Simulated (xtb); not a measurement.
**B2H2F2 (SMILES BB(F)F) at GFN1-xTB**

What is the energy change on altering one bond length of B2H2F2 at GFN1-xTB? 

The calculation is run with xtb 6.7.1.

10 further runs of the same task are left out: 10 set aside as unsound or not needed.

## (1) The system as given

B2H2F2 has 6 atoms, charge 0, and is taken as a singlet. SMILES: `BB(F)F`. Geometry: relaxed at GFN2-xTB.

Bond lengths: B1–B2 1.666 Å, B2–F3 1.327 Å, B2–F4 1.326 Å, B1–H5 1.168 Å, B1–H6 1.168 Å. Angles: B1–B2–F3 124.1°, B1–B2–F4 124.5°, F3–B2–F4 111.4°, B2–B1–H5 121.9°, B2–B1–H6 121.9°, H5–B1–H6 116.2°.

## (2) Energy and forces at GFN1-xTB

Input file input.xyz:

```xyz
6

B     -0.384060     0.723310    -0.312960
B      0.345050    -0.650110     0.286370
F      0.646000    -1.713150    -0.448520
F      0.700630    -0.821130     1.551970
H     -1.545580     0.840870    -0.348270
H      0.237960     1.620200    -0.728600
```

Launch:

```sh
$ xtb input.xyz --gfn 1 --grad --json > out.txt 2> xtb.err
```

Log:

```text
* xtb version 6.7.1
[...]
          :  # basis functions                  20          :
[...]
          :  # electrons                        22          :
[...]
          :  Hamiltonian                  GFN1-xTB          :
[...]
          :  net charge                          0          :
          :  unpaired electrons                  0          :
[...]
   *** convergence criteria satisfied after 10 iterations ***
[...]
         ::                     SUMMARY                     ::
         :::::::::::::::::::::::::::::::::::::::::::::::::::::
         :: total energy             -14.211676843807 Eh    ::
         :: gradient norm              0.030314173159 Eh/a0 ::
         :: HOMO-LUMO gap              3.902025266280 eV    ::
         ::.................................................::
         :: SCC energy               -14.286847528105 Eh    ::
         :: -> electrostatic           0.038812405831 Eh    ::
         :: repulsion energy           0.076144969659 Eh    ::
         :: dispersion energy         -0.000974285361 Eh    ::
         :: halogen bond corr.         0.000000000000 Eh    ::
         :: add. restraining           0.000000000000 Eh    ::
         :: total charge               0.000000000000 e     ::
         :::::::::::::::::::::::::::::::::::::::::::::::::::::
[...]
        11        2.0000           -0.4672956             -12.7158 (HOMO)
        12                         -0.3238988              -8.8137 (LUMO)
[...]
     #   Z sym  total        # sym  WBO       # sym  WBO       # sym  WBO
 ---------------------------------------------------------------------------
     1   5 B    2.978 --     2 B    0.986     5 H    0.963     6 H    0.963
     2   5 B    3.101 --     4 F    1.036     3 F    1.035     1 B    0.986
     3   9 F    1.132 --     2 B    1.035
     4   9 F    1.133 --     2 B    1.036
     5   1 H    0.999 --     1 B    0.963
     6   1 H    0.999 --     1 B    0.963
 ---------------------------------------------------------------------------
[...]
          | TOTAL ENERGY              -14.211676843807 Eh   |
          | GRADIENT NORM               0.030314173159 Eh/α |
          | HOMO-LUMO GAP               3.902025266280 eV   |
           -------------------------------------------------
[...]
```

Standard error:

```text
normal termination of xtb
```

Wall time 0.047 s (1 thread of Intel Xeon Platinum 8175M at 2.50GHz (Skylake/Cascade Lake), shared host).

## (3) The distorted shape

Input file .CHRG:

```
0
```

Input file .UHF:

```
0
```

Input file mol.xyz:

```xyz
6
B2F2H2
B     -0.96734     1.82203    -0.79242
B      0.34505    -0.65011     0.28637
F      0.64600    -1.71315    -0.44852
F      0.70063    -0.82113     1.55197
H     -2.12886     1.93959    -0.82773
H     -0.34532     2.71892    -1.20806
```

Launch:

```sh
$ xtb --grad --json --gfn 1 --parallel 1 -- mol.xyz > run.log 2> xtb.err
```

Log:

```text
* xtb version 6.7.1
[...]
          :  # basis functions                  20          :
[...]
          :  # electrons                        22          :
[...]
          :  Hamiltonian                  GFN1-xTB          :
[...]
          :  net charge                          0          :
          :  unpaired electrons                  0          :
[...]
   *** convergence criteria satisfied after 13 iterations ***
[...]
         ::                     SUMMARY                     ::
         :::::::::::::::::::::::::::::::::::::::::::::::::::::
         :: total energy             -14.056871635839 Eh    ::
         :: gradient norm              0.067372776491 Eh/a0 ::
         :: HOMO-LUMO gap              1.721318053098 eV    ::
         ::.................................................::
         :: SCC energy               -14.118009301010 Eh    ::
         :: -> electrostatic           0.032424580298 Eh    ::
         :: repulsion energy           0.062146745805 Eh    ::
         :: dispersion energy         -0.001009080634 Eh    ::
         :: halogen bond corr.         0.000000000000 Eh    ::
         :: add. restraining           0.000000000000 Eh    ::
         :: total charge              -0.000000000000 e     ::
         :::::::::::::::::::::::::::::::::::::::::::::::::::::
[...]
        11        2.0000           -0.3894889             -10.5985 (HOMO)
        12                         -0.3262316              -8.8772 (LUMO)
[...]
     #   Z sym  total        # sym  WBO       # sym  WBO       # sym  WBO
 ---------------------------------------------------------------------------
     1   5 B    2.863 --     6 H    0.969     5 H    0.969     2 B    0.767
     2   5 B    2.916 --     4 F    1.046     3 F    1.044     1 B    0.767
     3   9 F    1.179 --     2 B    1.044
     4   9 F    1.181 --     2 B    1.046
     5   1 H    1.016 --     1 B    0.969
     6   1 H    1.016 --     1 B    0.969
 ---------------------------------------------------------------------------
[...]
          | TOTAL ENERGY              -14.056871635839 Eh   |
          | GRADIENT NORM               0.067372776491 Eh/α |
          | HOMO-LUMO GAP               1.721318053098 eV   |
           -------------------------------------------------
[...]
```

Standard error:

```text
normal termination of xtb
```

Run time: 0.052 s. Hardware: 1 thread of Intel Xeon Platinum 8175M at 2.50GHz (Skylake/Cascade Lake), shared host.

## (4) Results

Level: GFN1-xTB.

| quantity | value |
| --- | --- |
| first shape: total energy | -14.21168 Eh |
| first shape: dipole moment | 1.99 D |
| first shape: HOMO energy | -12.72 eV |
| first shape: LUMO energy | -8.81 eV |
| first shape: HOMO–LUMO gap | 3.90 eV |
| first shape: dispersion energy | -2.56 kJ/mol |
| first shape: largest force on an atom | 0.925 eV/Å |
| distorted shape: total energy | -14.05687 Eh |
| distorted shape: dipole moment | 2.22 D |
| distorted shape: HOMO energy | -10.60 eV |
| distorted shape: LUMO energy | -8.88 eV |
| distorted shape: HOMO–LUMO gap | 1.72 eV |
| distorted shape: dispersion energy | -2.65 kJ/mol |
| distorted shape: largest force on an atom | 2.471 eV/Å |
| energy change with the B1–B2 bond stretched from 1.666 to 3.000 Å | 4.212 eV |

With the B1–B2 bond stretched from 1.666 to 3.000 Å the energy rises by 4.21 eV (406 kJ/mol). The first shape isn't relaxed at this level, so the change isn't measured from a minimum. The largest force (first shape) is 0.93 eV/Å: the shape isn't a stationary point for this species at this level. Mulliken charges (first shape) run from -0.29 on F3 to +0.53 on B2.
